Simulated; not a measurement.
# Sn3Br2: a trial structure relaxed, part 2 of 4

Aim: relax Sn3Br2 from this start, anti-corundum type (R-3c, No. 167), and see where it ends.

DFT PBE, scalar-relativistic, plane waves, PAW. The steps go on from the part before.

### Step 3. Rough relaxation on the coarse mesh

input.yaml reads:

```yaml
crystal:
  lattice:
    - [3.5321794502, 2.0393047563, 6.4290970288]
    - [-3.5321794502, 2.0393047563, 6.4290970288]
    - [0.0, -4.0786095128, 6.4290970288]
  atoms:
    - { symbol: Sn, position: [0.05625, 0.44375, 0.75] }
    - { symbol: Sn, position: [0.75, 0.05625, 0.44375] }
    - { symbol: Sn, position: [0.44375, 0.75, 0.05625] }
    - { symbol: Sn, position: [0.94375, 0.55625, 0.25] }
    - { symbol: Sn, position: [0.25, 0.94375, 0.55625] }
    - { symbol: Sn, position: [0.55625, 0.25, 0.94375] }
    - { symbol: Br, position: [0.85218, 0.85218, 0.85218] }
    - { symbol: Br, position: [0.64782, 0.64782, 0.64782] }
    - { symbol: Br, position: [0.14782, 0.14782, 0.14782] }
    - { symbol: Br, position: [0.35218, 0.35218, 0.35218] }
basis:
  ecutwfc: 420
kpoints:
  mp_grid: { grid: [3, 3, 3] }
hamiltonian:
  xc: pbe
scf:
  occupations: { method: gaussian, width: 0.1 }
  lower_state_search: "off"
output:
  forces: true
  stress: true
  eigenvalues: true
relax:
  adjacent_minimum: "off"
  f_tol: 0.04
  max_steps: 70
  cell: { stress_tol: 0.4 }
```

Launch:

```console
> dft run input.yaml --threads 1 --pin off --max-ram 2560MiB --backend cpu --events-out ev --progress --plain --runs-dir out
```

What it wrote:

```text
Warning: RAYON_NUM_THREADS=1 ignored (pool sized by the plan → 1); use --threads N
Engine: dft, x86_64-unknown-linux-gnu
Pseudopotentials: kind: paw
Pseudopotential: Sn, paw, valence charge 14, recommended cutoff 420 eV (normal), Sn.paw
Pseudopotential: Br, paw, valence charge 7, recommended cutoff 420 eV (normal), Br.paw
Functional definition: PBE
  parameter kappa = 0.804
  parameter beta = 0.06672455060314922
  exchange = pbe_x(kappa = kappa, mu = beta*pi^2/3)
  correlation = pbe_c(beta = beta)
Crystal: 10 atoms, lattice volume = 277.860 Å³
Basis set: ecut = 420 eV, 5433 PW (Γ), exchange–correlation on 108×108×108 points (8 copies of the dense FFT grid, shifted against one another)
Bands: 68, of which v1, the nominal top of the filled ones, is band 56 counted from 1 (55 counted from 0)
Symmetry: 12 space group operations
Space group: R-3c (ITA 167), of the structure as read, at distance tolerance 6.5e-5 Å
k-points: 6 of 27
Non-local potential: Sn, projectors of the file, l = 0: 2, l = 1: 2, l = 2: 2, l = 3: 2
Non-local potential: Br, projectors of the file, l = 0: 2, l = 1: 2, l = 2: 2
PAW form: soft (Blöchl's): semilocal exchange-correlation on the pseudo side does not see the compensation charge
PAW one-centre angular grid: Sn, 590 points (default); XC on 64 Gauss nodes
PAW one-centre angular grid: Br, 110 points (default); XC on 64 Gauss nodes
Initial density: superposition of atomic densities (neutral atoms: chi_scale 0, normalization atom), corrected by the library's trained network
Initial wavefunctions: pseudopotential atomic-orbital guess
Functional: x = pbe(κ = 0.804, μ = 0.2195149727645171), c = pbe(β = 0.06672455060314922)
SCF iter   1: F=—  HF=-47272.427193 eV  |F-HF|=—  |Δ(HF+E_count)|=         —  Δρ=2.45e-3  dr2=2.37e-2  ethr=1.77e-3  ⟨swp⟩=8.5  Hψ=1721  notcnv=0
preconditioner: auto → Resta (q_TF=auto, 2.345 Å⁻¹)  ε∞=3.0  [insulator: Δε(μ)=0.240 eV  Ē_g=16.877 eV  σ=0.100 eV  W_gap=0.76  n_scr=58 (ndim 8)  ℏωp=23.6 eV  f_vac=0.007  D(μ)=4.71/eV (n_scr^D=20)  ε∞_Penn≈3.0]
SCF iter   2: F=—  HF=-47272.422090 eV  |F-HF|=—  |Δ(HF+E_count)|=   5.10e-3  Δρ=1.44e-3  dr2=7.34e-3  ethr=2.12e-5  ⟨swp⟩=3.0  Hψ=884  notcnv=0
SCF iter   3: F=—  HF=-47272.423823 eV  |F-HF|=—  |Δ(HF+E_count)|=   1.73e-3  Δρ=4.78e-4  dr2=7.67e-4  ethr=6.55e-6  ⟨swp⟩=3.0  Hψ=782  notcnv=0
SCF iter   4: F=—  HF=-47272.423693 eV  |F-HF|=—  |Δ(HF+E_count)|=   1.29e-4  Δρ=1.55e-4  dr2=9.16e-5  ethr=6.85e-7  ⟨swp⟩=2.0  Hψ=720  notcnv=0
SCF iter   5: F=—  HF=-47272.423665 eV  |F-HF|=—  |Δ(HF+E_count)|=   2.78e-5  Δρ=3.77e-5  dr2=4.25e-6  ethr=8.18e-8  ⟨swp⟩=2.0  Hψ=721  notcnv=0
SCF iter   6: F=—  HF=-47272.423668 eV  |F-HF|=—  |Δ(HF+E_count)|=   2.81e-6  Δρ=1.20e-5  dr2=7.33e-7  ethr=3.80e-9  ⟨swp⟩=2.0  Hψ=724  notcnv=0
SCF iter   7: F=-47272.423668 eV  HF=-47272.423668 eV  |F-HF|=1.34e-8  |Δ(HF+E_count)|=   1.30e-9  Δρ=3.86e-6  dr2=4.41e-8  ethr=8.93e-11  ⟨swp⟩=8.8  Hψ=1995  notcnv=0
SCF 1 converged in 7 iterations: F = -47272.423668 eV  dr2 = 4.41e-8
relax step   1: F+E_penalty+E_count = -47272.42366825 eV  Δ(F+E_penalty+E_count) = +0.000e0 eV  max|allowed force component| = 5.024e-1 eV/Å  Δτ_max = 0.0000 Å  P = +12.712 GPa  Ω = 277.860 Å³  (7 SCF iters, dr2 threshold 1.00e-7 eV, accepted)
[... from here on, the SCF cycles and remarks between the steps are left out ...]
relax step   2: F+E_penalty+E_count = -47274.59657639 eV  Δ(F+E_penalty+E_count) = -2.173e0 eV  max|allowed force component| = 2.661e-1 eV/Å  Δτ_max = 0.0434 Å  P = +4.694 GPa  Ω = 317.371 Å³  energy of the carried Pulay correction = -7.477e-3 eV  (6 SCF iters, dr2 threshold 1.00e-6 eV, accepted)
relax step   3: F+E_penalty+E_count = -47275.67246291 eV  Δ(F+E_penalty+E_count) = -1.076e0 eV  max|allowed force component| = 3.744e-1 eV/Å  Δτ_max = 0.1914 Å  P = +0.950 GPa  Ω = 343.529 Å³  energy of the carried Pulay correction = -1.191e-2 eV  (8 SCF iters, dr2 threshold 1.00e-6 eV, accepted)
relax step   4: F+E_penalty+E_count = -47276.14274936 eV  Δ(F+E_penalty+E_count) = -4.703e-1 eV  max|allowed force component| = 4.519e-1 eV/Å  Δτ_max = 0.1956 Å  P = -0.413 GPa  Ω = 351.367 Å³  energy of the carried Pulay correction = -1.316e-2 eV  (8 SCF iters, dr2 threshold 1.00e-6 eV, accepted)
relax step   5: F+E_penalty+E_count = -47276.35370083 eV  Δ(F+E_penalty+E_count) = -2.110e-1 eV  max|allowed force component| = 7.535e-1 eV/Å  Δτ_max = 0.1632 Å  P = -0.855 GPa  Ω = 354.834 Å³  energy of the carried Pulay correction = -1.371e-2 eV  (6 SCF iters, dr2 threshold 1.00e-6 eV, accepted)
relax step   6: F+E_penalty+E_count = -47276.76015724 eV  Δ(F+E_penalty+E_count) = -4.065e-1 eV  max|allowed force component| = 1.547e-1 eV/Å  Δτ_max = 0.2000 Å  P = -0.127 GPa  Ω = 350.679 Å³  energy of the carried Pulay correction = -1.306e-2 eV  (7 SCF iters, dr2 threshold 1.00e-6 eV, accepted)
relax step   7: F+E_penalty+E_count = -47276.98171900 eV  Δ(F+E_penalty+E_count) = -2.216e-1 eV  max|allowed force component| = 1.151e-1 eV/Å  Δτ_max = 0.2000 Å  P = -0.140 GPa  Ω = 351.362 Å³  energy of the carried Pulay correction = -1.316e-2 eV  (7 SCF iters, dr2 threshold 1.00e-6 eV, accepted)
relax step   8: F+E_penalty+E_count = -47277.20645594 eV  Δ(F+E_penalty+E_count) = -2.247e-1 eV  max|allowed force component| = 7.242e-2 eV/Å  Δτ_max = 0.1962 Å  P = -0.324 GPa  Ω = 349.133 Å³  energy of the carried Pulay correction = -1.281e-2 eV  (6 SCF iters, dr2 threshold 1.00e-6 eV, accepted)
relax step   9: F+E_penalty+E_count = -47277.50619027 eV  Δ(F+E_penalty+E_count) = -2.997e-1 eV  max|allowed force component| = 6.055e-2 eV/Å  Δτ_max = 0.1919 Å  P = -0.622 GPa  Ω = 342.250 Å³  energy of the carried Pulay correction = -1.170e-2 eV  (7 SCF iters, dr2 threshold 1.00e-6 eV, accepted)
relax step  10: F+E_penalty+E_count = -47277.87160659 eV  Δ(F+E_penalty+E_count) = -3.654e-1 eV  max|allowed force component| = 4.338e-2 eV/Å  Δτ_max = 0.0934 Å  P = -0.086 GPa  Ω = 323.581 Å³  energy of the carried Pulay correction = -8.563e-3 eV  (7 SCF iters, dr2 threshold 1.00e-6 eV, accepted)
relax step  11: F+E_penalty+E_count = -47278.21973591 eV  Δ(F+E_penalty+E_count) = -3.481e-1 eV  max|allowed force component| = 3.424e-2 eV/Å  Δτ_max = 0.0584 Å  P = +0.123 GPa  Ω = 312.179 Å³  energy of the carried Pulay correction = -6.551e-3 eV  (7 SCF iters, dr2 threshold 1.00e-6 eV, accepted)
relax step  12: F+E_penalty+E_count = -47278.47498358 eV  Δ(F+E_penalty+E_count) = -2.552e-1 eV  max|allowed force component| = 1.052e-1 eV/Å  Δτ_max = 0.0603 Å  P = +0.226 GPa  Ω = 303.727 Å³  energy of the carried Pulay correction = -5.009e-3 eV  (7 SCF iters, dr2 threshold 1.00e-6 eV, accepted)
relax step  13: F+E_penalty+E_count = -47278.50930583 eV  Δ(F+E_penalty+E_count) = -3.432e-2 eV  max|allowed force component| = 1.465e-1 eV/Å  Δτ_max = 0.0960 Å  P = +0.237 GPa  Ω = 298.952 Å³  energy of the carried Pulay correction = -4.118e-3 eV  (6 SCF iters, dr2 threshold 1.00e-6 eV, accepted)
relax step  14: F+E_penalty+E_count = -47278.53950176 eV  Δ(F+E_penalty+E_count) = -3.020e-2 eV  max|allowed force component| = 5.409e-2 eV/Å  Δτ_max = 0.0140 Å  P = +0.018 GPa  Ω = 302.527 Å³  energy of the carried Pulay correction = -4.787e-3 eV  (6 SCF iters, dr2 threshold 1.00e-6 eV, accepted)
relax step  15: F+E_penalty+E_count = -47278.55324945 eV  Δ(F+E_penalty+E_count) = -1.375e-2 eV  max|allowed force component| = 2.668e-2 eV/Å  Δτ_max = 0.0738 Å  P = +0.081 GPa  Ω = 301.646 Å³  energy of the carried Pulay correction = -4.623e-3 eV  (6 SCF iters, dr2 threshold 1.83e-7 eV, accepted)
relax step  16: F+E_penalty+E_count = -47278.54987043 eV  Δ(F+E_penalty+E_count) = +3.379e-3 eV  max|allowed force component| = 9.219e-2 eV/Å  Δτ_max = 0.0657 Å  P = -0.094 GPa  Ω = 302.839 Å³  energy of the carried Pulay correction = -4.844e-3 eV  (7 SCF iters, rejected (line search))
relax step  17: F+E_penalty+E_count = -47278.55682620 eV  Δ(F+E_penalty+E_count) = -3.577e-3 eV  max|allowed force component| = 2.966e-3 eV/Å  Δτ_max = 0.0254 Å  P = +0.026 GPa  Ω = 302.433 Å³  energy of the carried Pulay correction = -4.769e-3 eV  (7 SCF iters, accepted)
relax step  18: F+E_penalty+E_count = -47278.79096772 eV  Δ(F+E_penalty+E_count) = -2.341e-1 eV  max|allowed force component| = 2.082e-3 eV/Å  Δτ_max = 0.0000 Å  P = +1.070 GPa  Ω = 302.433 Å³  stress off target by 2.96e0 GPa  SCF on the basis re-selected at this cell (its energy is not comparable with the rows above)  (6 SCF iters)
relax step  19: F+E_penalty+E_count = -47278.87880093 eV  Δ(F+E_penalty+E_count) = -8.783e-2 eV  max|allowed force component| = 6.584e-2 eV/Å  Δτ_max = 0.0073 Å  P = +0.458 GPa  Ω = 308.079 Å³  energy of the carried Pulay correction = -7.959e-4 eV  (7 SCF iters, dr2 threshold 1.00e-6 eV, accepted)
relax step  20: F+E_penalty+E_count = -47278.99875895 eV  Δ(F+E_penalty+E_count) = -1.200e-1 eV  max|allowed force component| = 5.650e-2 eV/Å  Δτ_max = 0.0352 Å  P = +0.416 GPa  Ω = 310.421 Å³  energy of the carried Pulay correction = -1.146e-3 eV  (7 SCF iters, dr2 threshold 1.00e-6 eV, accepted)
relax step  21: F+E_penalty+E_count = -47279.14671393 eV  Δ(F+E_penalty+E_count) = -1.480e-1 eV  max|allowed force component| = 7.739e-2 eV/Å  Δτ_max = 0.0685 Å  P = +0.320 GPa  Ω = 314.044 Å³  energy of the carried Pulay correction = -1.684e-3 eV  (6 SCF iters, dr2 threshold 1.00e-6 eV, accepted)
relax step  22: F+E_penalty+E_count = -47279.27882097 eV  Δ(F+E_penalty+E_count) = -1.321e-1 eV  max|allowed force component| = 8.008e-2 eV/Å  Δτ_max = 0.1094 Å  P = +0.235 GPa  Ω = 317.180 Å³  energy of the carried Pulay correction = -2.156e-3 eV  (6 SCF iters, dr2 threshold 1.00e-6 eV, accepted)
relax step  23: F+E_penalty+E_count = -47279.39157939 eV  Δ(F+E_penalty+E_count) = -1.128e-1 eV  max|allowed force component| = 6.341e-2 eV/Å  Δτ_max = 0.1355 Å  P = +0.114 GPa  Ω = 319.271 Å³  energy of the carried Pulay correction = -2.483e-3 eV  (6 SCF iters, dr2 threshold 1.00e-6 eV, accepted)
relax step  24: F+E_penalty+E_count = -47279.47631501 eV  Δ(F+E_penalty+E_count) = -8.474e-2 eV  max|allowed force component| = 5.209e-2 eV/Å  Δτ_max = 0.1482 Å  P = -0.122 GPa  Ω = 320.313 Å³  energy of the carried Pulay correction = -2.663e-3 eV  (7 SCF iters, dr2 threshold 7.24e-7 eV, accepted)
relax step  25: F+E_penalty+E_count = -47279.46616379 eV  Δ(F+E_penalty+E_count) = +1.015e-2 eV  max|allowed force component| = 3.510e-1 eV/Å  Δτ_max = 0.1988 Å  P = +0.994 GPa  Ω = 312.267 Å³  energy of the carried Pulay correction = -1.552e-3 eV  (7 SCF iters, dr2 threshold 1.70e-7 eV, rejected (line search))
relax step  26: F+E_penalty+E_count = -47279.51584672 eV  Δ(F+E_penalty+E_count) = -3.953e-2 eV  max|allowed force component| = 9.429e-2 eV/Å  Δτ_max = 0.0958 Å  P = -0.283 GPa  Ω = 319.740 Å³  energy of the carried Pulay correction = -2.598e-3 eV  (8 SCF iters, accepted)
relax step  27: F+E_penalty+E_count = -47279.54437954 eV  Δ(F+E_penalty+E_count) = -2.853e-2 eV  max|allowed force component| = 1.368e-2 eV/Å  Δτ_max = 0.0968 Å  P = -0.131 GPa  Ω = 317.558 Å³  energy of the carried Pulay correction = -2.296e-3 eV  (6 SCF iters, dr2 threshold 5.56e-7 eV, accepted)
relax step  28: F+E_penalty+E_count = -47279.60401953 eV  Δ(F+E_penalty+E_count) = -5.964e-2 eV  max|allowed force component| = 1.368e-2 eV/Å  Δτ_max = 0.0000 Å  P = +0.169 GPa  Ω = 317.558 Å³  stress off target by 5.47e-1 GPa  SCF on the basis re-selected at this cell (its energy is not comparable with the rows above)  (5 SCF iters)
relax step  29: F+E_penalty+E_count = -47279.60723564 eV  Δ(F+E_penalty+E_count) = -3.216e-3 eV  max|allowed force component| = 2.728e-2 eV/Å  Δτ_max = 0.0154 Å  P = -0.003 GPa  Ω = 320.149 Å³  energy of the carried Pulay correction = -3.287e-4 eV  (5 SCF iters, dr2 threshold 7.48e-7 eV, accepted)
relax step  30: F+E_penalty+E_count = -47279.60881144 eV  Δ(F+E_penalty+E_count) = -1.576e-3 eV  max|allowed force component| = 4.570e-2 eV/Å  Δτ_max = 0.0032 Å  P = -0.059 GPa  Ω = 320.606 Å³  energy of the carried Pulay correction = -3.992e-4 eV  (7 SCF iters, accepted)
relax step  31: F+E_penalty+E_count = -47279.61112370 eV  Δ(F+E_penalty+E_count) = -2.312e-3 eV  max|allowed force component| = 3.367e-3 eV/Å  Δτ_max = 0.0058 Å  P = -0.003 GPa  Ω = 320.525 Å³  energy of the carried Pulay correction = -3.855e-4 eV  (5 SCF iters, dr2 threshold 1.31e-7 eV, accepted)
relax step  32: F+E_penalty+E_count = -47279.61154414 eV  Δ(F+E_penalty+E_count) = -4.204e-4 eV  max|allowed force component| = 3.415e-3 eV/Å  Δτ_max = 0.0000 Å  P = -0.004 GPa  Ω = 320.525 Å³  stress off target by 1.81e-2 GPa  SCF on the basis re-selected at this cell (its energy is not comparable with the rows above)  (4 SCF iters)
basis re-selected at this cell: Δ(F+E_penalty+E_count) = -4.204e-4 eV, ΔP = -0.000 GPa vs the last step (what re-selecting the basis moved, of the pressure what is left beyond the Pulay correction that the steps carried, after the strain that the cell walked since its last selection, with what the two solves' SCF thresholds leave and, on support functions, any second-order correction that the steps lacked; it is no measure of the basis error at this ecutwfc). The dense FFT grid was sized anew with the basis: this SCF ran on 75×75×75 points, the steps before it on 72×72×72, so part of this shift can come from that change (see relax.cell in the input reference). This SCF's stress stands 1.81e-2 GPa from its target on what of the cell is left free (relax.cell.stress_tol is 4.00e-1 GPa) and its largest allowed force component is 3.41e-3 eV/Å (relax.f_tol is 4.00e-2 eV/Å): within both
SCF converged after 4 iterations
Free energy (F): -47279.611544 eV
Harris-Foulkes:  -47279.611544 eV  (|F-HF|=1.31e-10)
Internal energy: -47279.587367 eV  (E = F + TS)
E sigma→0 (E₀):  -47279.599456 eV
Entropy (-TS):   -0.024177 eV (-2.418 meV/atom)
Fermi energy:    6.677254 eV
--- Per-component energies (eV) ---
  E_band       = -837.039629
  E_kinetic    = 1639.081545
  E_local      = -7782.259441  (includes V_loc(G=0)·N_el)
  E_nonlocal   = 83.272669
  E_hartree    = 4178.428221
  E_xc         = -3351.760848
  E_vxc        = -986.259827  (∫ρ·V_xc dr)
  E_paw        = -33785.955906  (= ΣΔE_a)
  E_vpaw       = -2147.732191  (= ΣTr[D̂ρ^β])
  E_aug_tail   = -0.000003  (compensation charges beyond the density's cutoff)
  E_ewald      = -8260.393603
  E_smearing   = -0.024177  (= −TS)
  E_closure    = -0.000000  (closes the sum)
  Σ components = -47279.611544   (vs F -47279.611544, Δ=0.00e0)
--- Forces (eV/Å), atoms counted from 1 ---
  atom   1  Sn    -0.00341473    -0.00000000    -0.00000000
  atom   2  Sn     0.00170737    -0.00295725    -0.00000000
  atom   3  Sn     0.00170737     0.00295725     0.00000000
  atom   4  Sn     0.00341473     0.00000000     0.00000000
  atom   5  Sn    -0.00170737     0.00295725     0.00000000
  atom   6  Sn    -0.00170737    -0.00295725    -0.00000000
  atom   7  Br    -0.00000000    -0.00000000     0.00277537
  atom   8  Br     0.00000000     0.00000000    -0.00277537
  atom   9  Br     0.00000000     0.00000000    -0.00277537
  atom  10  Br     0.00000000    -0.00000000     0.00277537
  max |Σ_I F_I| component: 7.52e-18 eV/Å
--- Stress (GPa, compression-positive) ---
        0.003377       0.000000       0.000000
        0.000000       0.003377       0.000000
        0.000000       0.000000      -0.018117
  P = ⅓ Tr σ = -0.0038 GPa (-0.038 kbar)
--- Band table (eV; the first three rows and the last of 6) ---
  k-point 0: bands = ["-14.9602", "-14.9574", "-14.9039", "-14.9039", "-14.9031", "-14.9031", "-14.9005", "-14.8977", "-14.8930", "-14.8924", "-14.8875", "-14.8875", "-14.8871", "-14.8871", "-14.8489", "-14.8489", "-14.8488", "-14.8488", "-14.8109", "-14.8109", "-14.8109", "-14.8109", "-14.7685", "-14.7682", "-14.7579", "-14.7579", "-14.7579", "-14.7579", "-14.7567", "-14.7566", "-8.9350", "-8.8754", "-8.2629", "-8.2454", "-2.5284", "-1.7161", "0.9431", "0.9431", "1.3497", "1.3497", "1.5303", "2.1636", "2.1636", "2.6169", "2.6242", "3.7086", "3.7086", "3.8940", "3.8940", "4.2027", "4.2027", "4.3067", "5.3652", "5.5310", "5.9010", "5.9010", "5.9929", "5.9929", "5.9997", "6.9766", "7.3683", "8.8705", "8.8705", "9.8512", "9.8512", "10.0025", "10.8910", "12.4214"]
[... 3 lines left out ...]
--- Relaxed structure (29 steps of the walk, 27 accepted, 3 SCFs on fresh bases) ---
  F+E_penalty+E_count = -47279.61154414 eV   max|allowed force component| = 3.415e-3 eV/Å   (the final SCF, on the basis selected at the relaxed cell)
  cell:  # Å, volume = 320.5251 Å³
    - [2.990668240351446, 1.7266631135701351, 10.345106339852174]
    - [-2.990668240351446, 1.7266631135701351, 10.345106339852174]
    - [-1.3927762294135573e-33, -3.453326227301181, 10.345106339825318]
  atoms:
    - { symbol: Sn, position: [0.4064588956050752, 0.09354110439492497, 0.7500000000000001] }
    - { symbol: Sn, position: [0.7500000000000001, 0.40645889560507525, 0.09354110439492525] }
    - { symbol: Sn, position: [0.09354110439492469, 0.7500000000000002, 0.406458895605075] }
    - { symbol: Sn, position: [0.593541104394925, 0.9064588956050753, 0.25000000000000017] }
    - { symbol: Sn, position: [0.2500000000000001, 0.593541104394925, 0.9064588956050752] }
    - { symbol: Sn, position: [0.9064588956050754, 0.25000000000000006, 0.5935411043949252] }
    - { symbol: Br, position: [0.8396548669375569, 0.8396548669375569, 0.8396548669375569] }
    - { symbol: Br, position: [0.6603451330624436, 0.6603451330624436, 0.6603451330624436] }
    - { symbol: Br, position: [0.1603451330624434, 0.1603451330624434, 0.16034513306244344] }
    - { symbol: Br, position: [0.33965486693755675, 0.33965486693755675, 0.33965486693755675] }
```

It took 4.3 min on 1 thread of Intel Xeon 6975P-C (Granite Rapids), shared host; peak memory 0.82 GiB.

Step by step:

| step | E - E(step 1) (eV/cell) | largest force component (eV/Å) | pressure (GPa) | volume (Å³) |
| --- | --- | --- | --- | --- |
| 1 | 0.0000 | 0.5024 | 12.71 | 277.86 |
| 2 | -2.1729 | 0.2661 | 4.69 | 317.37 |
| 3 | -3.2488 | 0.3744 | 0.95 | 343.53 |
| 4 | -3.7191 | 0.4519 | -0.41 | 351.37 |
| 5 | -3.9300 | 0.7535 | -0.86 | 354.83 |
| 6 | -4.3365 | 0.1547 | -0.13 | 350.68 |
| 7 | -4.5581 | 0.1151 | -0.14 | 351.36 |
| 8 | -4.7828 | 0.0724 | -0.32 | 349.13 |
| 9 | -5.0825 | 0.0606 | -0.62 | 342.25 |
| 10 | -5.4479 | 0.0434 | -0.09 | 323.58 |
| 11 | -5.7961 | 0.0342 | 0.12 | 312.18 |
| 12 | -6.0513 | 0.1052 | 0.23 | 303.73 |
| 13 | -6.0856 | 0.1465 | 0.24 | 298.95 |
| 14 | -6.1158 | 0.0541 | 0.02 | 302.53 |
| 15 | -6.1296 | 0.0267 | 0.08 | 301.65 |
| 16 | -6.1262 | 0.0922 | -0.09 | 302.84 |
| 17 | -6.1332 | 0.0030 | 0.03 | 302.43 |
| 18 | -6.3673 | 0.0021 | 1.07 | 302.43 |
| 19 | -6.4551 | 0.0658 | 0.46 | 308.08 |
| 20 | -6.5751 | 0.0565 | 0.42 | 310.42 |
| 21 | -6.7230 | 0.0774 | 0.32 | 314.04 |
| 22 | -6.8552 | 0.0801 | 0.23 | 317.18 |
| 23 | -6.9679 | 0.0634 | 0.11 | 319.27 |
| 24 | -7.0526 | 0.0521 | -0.12 | 320.31 |
| 25 | -7.0425 | 0.3510 | 0.99 | 312.27 |
| 26 | -7.0922 | 0.0943 | -0.28 | 319.74 |
| 27 | -7.1207 | 0.0137 | -0.13 | 317.56 |
| 28 | -7.1804 | 0.0137 | 0.17 | 317.56 |
| 29 | -7.1836 | 0.0273 | 0.00 | 320.15 |
| 30 | -7.1851 | 0.0457 | -0.06 | 320.61 |
| 31 | -7.1875 | 0.0034 | 0.00 | 320.53 |
| 32 | -7.1879 | 0.0034 | 0.00 | 320.53 |

Step 1 is the start. Steps 18, 28, 32 each repeat the geometry before them on a plane-wave basis chosen anew, so the energy can jump there without any move. Steps 16, 25 were tried and not accepted.

Lengths and angles in the start's conventional setting:

|  | before | after | change |
| --- | --- | --- | --- |
| a (Å) | 7.064 | 5.981 | -15.3 % |
| b (Å) | 7.064 | 5.981 | -15.3 % |
| c (Å) | 19.287 | 31.035 | +60.9 % |
| volume (Å³/atom) | 27.79 | 32.05 | +15.4 % |
| shortest distance (Å) | 2.753 | 3.093 | +12.4 % |
| space group (0.01 Å) | R-3c | R-3c | same |


The run keeps the 12 symmetry operations of the start, so it could not have lowered the symmetry.

(Part 2 of 4 ends here.)
